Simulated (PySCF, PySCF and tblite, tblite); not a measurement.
# C4H2BrN3: a path driven as a shift of bonds, and NMR exchange, part 2 of 2

PySCF and tblite. Atoms count from 0. The steps go on from the part before.

## (10) Shieldings, saddle of leg 1: PBE0/pcSseg-1

What the job is given:

```
{"job": {"kind": "nmr", "xc": "PBE0", "basis": "pcSseg-1", "pop": false}, "charge": 0, "multiplicity": 1}
N      0.580020    -2.934705     1.326630
C      0.320715    -1.942035     0.789028
C      0.018182    -0.710122     0.144072
N     -0.368954    -0.652418    -1.145732
N     -0.550759     0.703537    -1.462563
C     -0.276107     1.432361    -0.371735
C      0.021785     0.583318     0.691848
Br     0.338565     1.047744     2.455946
H      0.246421    -0.047415    -2.042193
H     -0.329869     2.519735    -0.385300
```

Standard output:

```text
coarse grid: 48360 points
cycle   1  E = -2890.8695044899  dE =  4.301e-01  |g| = 8.328e-01  |ddm| = 3.673e+00
cycle   2  E = -2890.6877125272  dE =  1.818e-01  |g| = 1.071e+00  |ddm| = 1.567e+00
cycle   3  E = -2890.8781953566  dE = -1.905e-01  |g| = 5.312e-01  |ddm| = 1.358e+00
cycle   4  E = -2890.9367452491  dE = -5.855e-02  |g| = 6.883e-02  |ddm| = 3.791e-01
cycle   5  E = -2890.9370651554  dE = -3.199e-04  |g| = 4.556e-02  |ddm| = 9.073e-02
cycle   6  E = -2890.9375126366  dE = -4.475e-04  |g| = 8.918e-03  |ddm| = 4.202e-02
cycle   7  E = -2890.9375256837  dE = -1.305e-05  |g| = 3.548e-03  |ddm| = 1.005e-02
cycle   8  E = -2890.9375285488  dE = -2.865e-06  |g| = 7.348e-04  |ddm| = 3.250e-03
final grid: 101632 points
cycle   9  E = -2890.9375341838  dE =  2.122e-07  |g| = 1.253e-03  |ddm| = 2.632e-03
cycle  10  E = -2890.9375329718  dE =  1.212e-06  |g| = 2.639e-03  |ddm| = 3.221e-03
cycle  11  E = -2890.9375344979  dE = -1.526e-06  |g| = 4.124e-04  |ddm| = 2.272e-03
cycle  12  E = -2890.9375345324  dE = -3.449e-08  |g| = 3.792e-05  |ddm| = 3.177e-04
cycle  13  E = -2890.9375345327  dE = -3.124e-10  |g| = 6.097e-06  |ddm| = 3.591e-05
converged SCF energy = -2890.9375345327

GIAO shielding tensors (ppm)
atom      isotropic    diamagn.    paramagn.     s11        s22        s33       span
  0 N      -75.426     338.844    -414.270   -250.944   -196.785    221.449    472.393
  1 C       68.796     256.852    -188.056    -45.828    -39.590    291.807    337.635
  2 C       41.837     249.358    -207.521    -48.663     55.681    118.492    167.155
  3 N      -60.428     319.730    -380.158   -273.432    -96.282    188.430    461.861
  4 N      -54.415     321.298    -375.713   -268.603    -90.461    195.818    464.420
  5 C       27.178     246.838    -219.660    -59.094     22.450    118.178    177.272
  6 C       40.079     254.809    -214.730    -38.999     35.348    123.887    162.886
  7 Br    2204.704    3119.567    -914.863   1637.098   2180.867   2796.146   1159.048
  8 H       17.239      23.472      -6.233      5.117     22.002     24.600     19.483
  9 H       23.047      28.619      -5.572     19.810     22.173     27.159      7.348
```

It took 18 s on 1 thread of Intel Xeon 6975P-C, shared host; peak memory 0.87 GiB.

This run: HOMO -8.26 eV, LUMO -1.93 eV; dipole 4.13 D.

The fields below are evaluated on a grid from the run's orbitals.

Frontier orbitals at PBE0/pcSseg-1, with the share of their density that lies nearest to each atom:

```
orbital  energy (eV)                                                      lies on
   HOMO        -8.26      Br7 44 %; C2, C6 about 14 % each; N0, N4 about 7 % each
   LUMO        -1.93  C2 19 %; N0, N3, N4 about 17 % each; C1, C6 about 10 % each
```

ELF in a plane through or near 9 of the atoms.

Values, 10 rows by 14 columns:
```
0.00 0.00 0.00 0.00 0.00 0.00 0.00 0.00 0.00 0.00 0.00 0.00 0.00 0.00
0.00 0.00 0.00 0.00 0.00 0.00 0.00 0.00 0.00 0.00 0.00 0.00 0.00 0.00
0.00 0.00 0.00 0.00 0.00 0.00 0.25 0.13 0.01 0.01 0.00 0.00 0.00 0.00
0.00 0.00 0.04 0.15 0.14 0.02 0.85 0.84 0.44 0.85 0.38 0.00 0.00 0.00
0.00 0.16 0.82 0.71 0.76 0.58 0.77 0.63 0.41 0.71 0.09 0.00 0.00 0.00
0.00 0.32 0.93 0.52 0.67 0.81 0.60 0.56 0.32 0.67 0.96 0.24 0.00 0.00
0.00 0.00 0.27 0.34 0.20 0.02 0.40 0.44 0.46 0.81 0.99 0.22 0.00 0.00
0.00 0.00 0.00 0.00 0.11 0.85 0.36 0.34 0.71 0.03 0.00 0.00 0.00 0.00
0.00 0.00 0.00 0.00 0.05 0.47 0.67 0.80 0.71 0.10 0.00 0.00 0.00 0.00
0.00 0.00 0.00 0.00 0.00 0.01 0.03 0.08 0.03 0.00 0.00 0.00 0.00 0.00
```
The map spans 11.7 Å across and 10.6 Å up, centred on the molecule. Atoms in the plane (x, y in Å): N0 (-3.3, 0.1), C1 (-2.1, 0.2), C2 (-0.7, 0.2), N3 (0.0, 1.3), N4 (1.4, 1.0), C5 (1.5, -0.3), C6 (0.2, -0.9), Br7 (-0.2, -2.7), H9 (2.4, -0.8).

On the surface of density 0.002 e/bohr³ the electrostatic potential runs from -1.51 V near N0 to 2.23 V near H8.

## (11) Shieldings, end: PBE0/pcSseg-1

What the job is given:

```
{"job": {"kind": "nmr", "xc": "PBE0", "basis": "pcSseg-1", "pop": false}, "charge": 0, "multiplicity": 1}
N     -0.649849    -1.814853     0.922329
C     -0.842872    -0.856756     0.300755
C     -1.078161     0.342151    -0.432887
N     -1.250126     0.334963    -1.754173
N     -1.438908     1.599211    -2.076331
C     -1.400597     2.453308    -1.026209
C     -1.164182     1.664471     0.081279
Br    -0.996347     2.208220     1.845601
H     -1.593643     1.838367    -3.048493
H     -1.538033     3.526605    -1.126736
```

Standard output:

```text
coarse grid: 48360 points
cycle   1  E = -2890.9540994508  dE =  4.489e-01  |g| = 8.235e-01  |ddm| = 3.670e+00
cycle   2  E = -2890.7982002678  dE =  1.559e-01  |g| = 1.025e+00  |ddm| = 1.470e+00
cycle   3  E = -2890.9716351512  dE = -1.734e-01  |g| = 4.875e-01  |ddm| = 1.247e+00
cycle   4  E = -2891.0190592912  dE = -4.742e-02  |g| = 1.082e-01  |ddm| = 3.724e-01
cycle   5  E = -2891.0208435388  dE = -1.784e-03  |g| = 4.612e-02  |ddm| = 1.073e-01
cycle   6  E = -2891.0212696705  dE = -4.261e-04  |g| = 7.255e-03  |ddm| = 3.779e-02
cycle   7  E = -2891.0212779522  dE = -8.282e-06  |g| = 3.002e-03  |ddm| = 9.380e-03
final grid: 101632 points
cycle   8  E = -2891.0212754269  dE =  3.520e-06  |g| = 4.845e-03  |ddm| = 6.735e-03
cycle   9  E = -2891.0212647552  dE =  1.067e-05  |g| = 8.183e-03  |ddm| = 1.082e-02
cycle  10  E = -2891.0212810883  dE = -1.633e-05  |g| = 7.737e-04  |ddm| = 6.932e-03
cycle  11  E = -2891.0212812114  dE = -1.230e-07  |g| = 1.182e-04  |ddm| = 5.668e-04
cycle  12  E = -2891.0212812144  dE = -3.018e-09  |g| = 3.215e-05  |ddm| = 1.197e-04
cycle  13  E = -2891.0212812146  dE = -1.992e-10  |g| = 8.533e-06  |ddm| = 2.969e-05
converged SCF energy = -2891.0212812146

GIAO shielding tensors (ppm)
atom      isotropic    diamagn.    paramagn.     s11        s22        s33       span
  0 N      -64.257     339.909    -404.166   -244.985   -188.872    241.086    486.070
  1 C       67.241     257.879    -190.638    -47.272    -41.336    290.331    337.602
  2 C       51.877     248.626    -196.750    -32.742     69.358    119.014    151.756
  3 N      -91.127     321.914    -413.042   -370.291    -89.001    185.909    556.200
  4 N       41.552     325.971    -284.419    -69.740     56.680    137.717    207.457
  5 C       51.316     247.734    -196.418    -26.270     48.179    132.039    158.310
  6 C       61.984     252.406    -190.422     -4.031     63.088    126.895    130.926
  7 Br    2253.628    3119.644    -866.016   1704.914   2171.165   2884.804   1179.891
  8 H       22.009      28.571      -6.562     16.375     22.468     27.183     10.808
  9 H       23.838      28.025      -4.187     20.465     23.976     27.072      6.607
```

Run time: 15 s. Hardware: 1 thread of Intel Xeon 6975P-C, shared host; peak memory 0.87 GiB.

In short: HOMO -7.68 eV, LUMO -1.18 eV; dipole 6.56 D.

## (12) Kinetics and line shapes

What the job is given:

```
{"job": {"smiles": "N#Cc1[nH]ncc1Br", "charge": 0, "mult": 1, "motion": "shift", "what": "1,2-shift in an azole", "atoms": [8, 3, 4], "drives": [{"terms": [["d", [8, 3], 1], ["d", [8, 4], -1]], "neg": true, "n": 14}], "study": "path", "level": {"kind": "nmr", "xc": "PBE0", "basis": "pcSseg-1"}, "fields": [80, 100, 500], "first": 0, "seed": 112, "refine": {"xc": "PBE0", "basis": "def2-SVP"}, "kind": "path"}, "charge": 0, "multiplicity": 1}
N     -0.676815    -1.777949     0.469569
C     -0.871269    -0.738363     0.027385
C     -1.108459     0.532904    -0.508172
N     -1.314917     0.773874    -1.830655
N     -1.516048     2.053450    -2.081994
C     -1.446688     2.686000    -0.929503
C     -1.190191     1.779619     0.110793
Br    -0.997716     2.153064     1.937787
H     -1.325122     0.096664    -2.578508
H     -1.577385     3.746457    -0.865455
```

Standard output:

```text
stationary points (kcal/mol above the start)
  n  kind          group   xTB      DFT    lowest mode
  0  minimum      Cs       0.00     0.00      92.5
  1  saddle       C1      47.40    52.32   -1637.7
  2  minimum      Cs       0.81    -0.24      92.8

GFN2-xTB energies: T/K, barrier G, reaction G (kcal/mol), k forward, k back (1/s)
 150.00    43.23     0.82   6.48e-51   1.03e-49
 200.00    43.23     0.83   4.81e-35   3.88e-34
 250.00    43.23     0.84   1.68e-25   9.04e-25
 298.15    43.23     0.84   2.54e-19   1.05e-18
 350.00    43.23     0.85   1.47e-14   4.97e-14
 400.00    43.24     0.85   3.97e-11   1.16e-10
 500.00    43.25     0.86   2.61e-06    6.2e-06

PBE0-D3(BJ)/def2-SVP energies: T/K, barrier G, reaction G (kcal/mol), k forward, k back (1/s)
 150.00    49.25    -0.21   1.08e-59   5.32e-60
 200.00    49.25    -0.21   1.26e-41   7.47e-42
 250.00    49.26    -0.20   9.11e-31   6.07e-31
 298.15    49.26    -0.20   9.75e-24      7e-24
 350.00    49.26    -0.19   2.55e-18   1.94e-18
 400.00    49.26    -0.19   2.03e-14   1.61e-14
 500.00    49.27    -0.18   6.07e-09   5.08e-09

PBE0/pcSseg-1 + D3(BJ) energies: T/K, barrier G, reaction G (kcal/mol), k forward, k back (1/s)
 150.00    48.14    -0.23   4.48e-58   2.08e-58
 200.00    48.14    -0.22   2.05e-40   1.17e-40
 250.00    48.15    -0.22   8.51e-30   5.48e-30
 298.15    48.15    -0.21   6.35e-23   4.43e-23
 350.00    48.15    -0.21   1.26e-17   9.32e-18
 400.00    48.15    -0.20    8.2e-14   6.35e-14
 500.00    48.16    -0.19   1.85e-08   1.53e-08
```

Barriers by level (kcal/mol; entropies in cal/(mol K)). Zero-point and thermal terms come from xTB in every row. ΔG‡ leaves symmetry out; the rate counts equivalent paths (a factor of 2); effective ΔG‡, where given, is the barrier that would give that rate by Eyring's equation alone:

```
                 level    ΔE‡  with zero-point    ΔH‡  ΔS‡  ΔG‡ (298 K)  ΔE of reaction  k at 298 K (1/s)  effective ΔG‡
              GFN2-xTB  47.40            43.23  43.23  0.0        43.23            0.81           2.5e-19          42.82
  PBE0-D3(BJ)/def2-SVP  53.43            49.25  49.25  0.0        49.26           -0.22           9.7e-24          48.85
PBE0/pcSseg-1 + D3(BJ)  52.32            48.14  48.14  0.0        48.15           -0.24           6.3e-23          47.74
```

Sites that the driver pairs across this motion, and where their lines would merge (no couplings; faster rotations or exchange between molecules can average them sooner):

```
nucleus      sites: shielding (ppm)  proton frequency (MHz)  spread (Hz)  coalescence (K)  lines at 298 K
    ¹⁵N   N4: -90.3; N4 (end): 41.6                     500         6686        above 800               –
    ¹⁵N   N3: 38.7; N3 (end): -91.1                     500         6582        above 800               –
    ¹³C    C2: 65.2; C2 (end): 51.9                     500         1677        above 800               –
    ¹³C    C5: 38.5; C5 (end): 51.3                     500         1609        above 800               –
    ¹⁵N  N0: -78.6; N0 (end): -64.3                     500          729        above 800               –
    ¹³C    C6: 58.6; C6 (end): 62.0                     500          420        above 800               –
    ¹³C    C1: 70.1; C1 (end): 67.2                     500          358        above 800               –
     ¹H  H8: 21.83; H8 (end): 22.01                     500           89        above 800               –
```

Rows that set an atom against itself at the end compare its shielding in the two forms.

## (13) Results

This closing draws on all 2 parts.

| quantity | value |
| --- | --- |
| barrier (PBE0/pcSseg-1 + D3(BJ)) | ΔE‡ 52.3, ΔG‡(298 K) 48.1 kcal/mol |
| barrier (GFN2-xTB) | ΔE‡ 47.4 kcal/mol |
| rate at 298 K | 6.3e-23 s⁻¹ |
| end of the path | -0.2 kcal/mol from the start |

The barrier is 52.3 kcal/mol at the DFT level (xTB: 47.4); with thermal terms and the count of paths the DFT value gives a rate of 6.3e-23 s⁻¹ at 298 K. An error of 1.4 kcal/mol changes that rate tenfold. The moving atom is hydrogen and the barrier is narrow, so tunnelling, which is left out, should speed the exchange.
